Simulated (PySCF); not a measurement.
# C3H9Co (Co(CH3)3): the cost of one run

Programs: PySCF 2.14.0, with routines of our own; each step states its level. All values are computed. Atoms count from 0.

### Step 1. The starting structure

13 atoms, charge 0, states of the metal's open shell are computed; geometry from: model start, shaken.

### Step 2. Geometry optimisation at PBE0-D3(BJ)/def2-TZVP

The job: settings as JSON, then the geometry in Å.

```
{"job": {"xc": "PBE0", "basis": "def2-TZVP", "d3": "d3bj", "grid": 1, "maxiter": 45, "kind": "geom"}, "charge": 0, "metal": "Co", "open_shell": "d6"}
Co     0.000020     0.004480    -0.004110
C      1.876640    -0.006820    -0.014870
H      2.267120     1.053770    -0.007380
H      2.256910    -0.509480     0.900530
H      2.267800    -0.530790    -0.895620
C     -0.934570     1.616620    -0.006860
H     -1.161630     1.943260     1.006040
H     -0.361390     2.391180    -0.512760
H     -1.906010     1.512210    -0.554580
C     -0.953080    -1.637520     0.001700
H     -1.156060    -1.969770     1.018980
H     -1.920490    -1.499100    -0.528940
H     -0.358350    -2.396930    -0.525590
```

Launch:

```sh
$ OMP_NUM_THREADS=1 python lf_run.py task.json out
```

The driver reads the jobs from task.json and runs them one after another.

**Question.** How long does this first job take on 1 thread of Arm Neoverse V2, shared host, and how much memory does it need?

About 5.1 min, with a peak of 0.86 GiB.
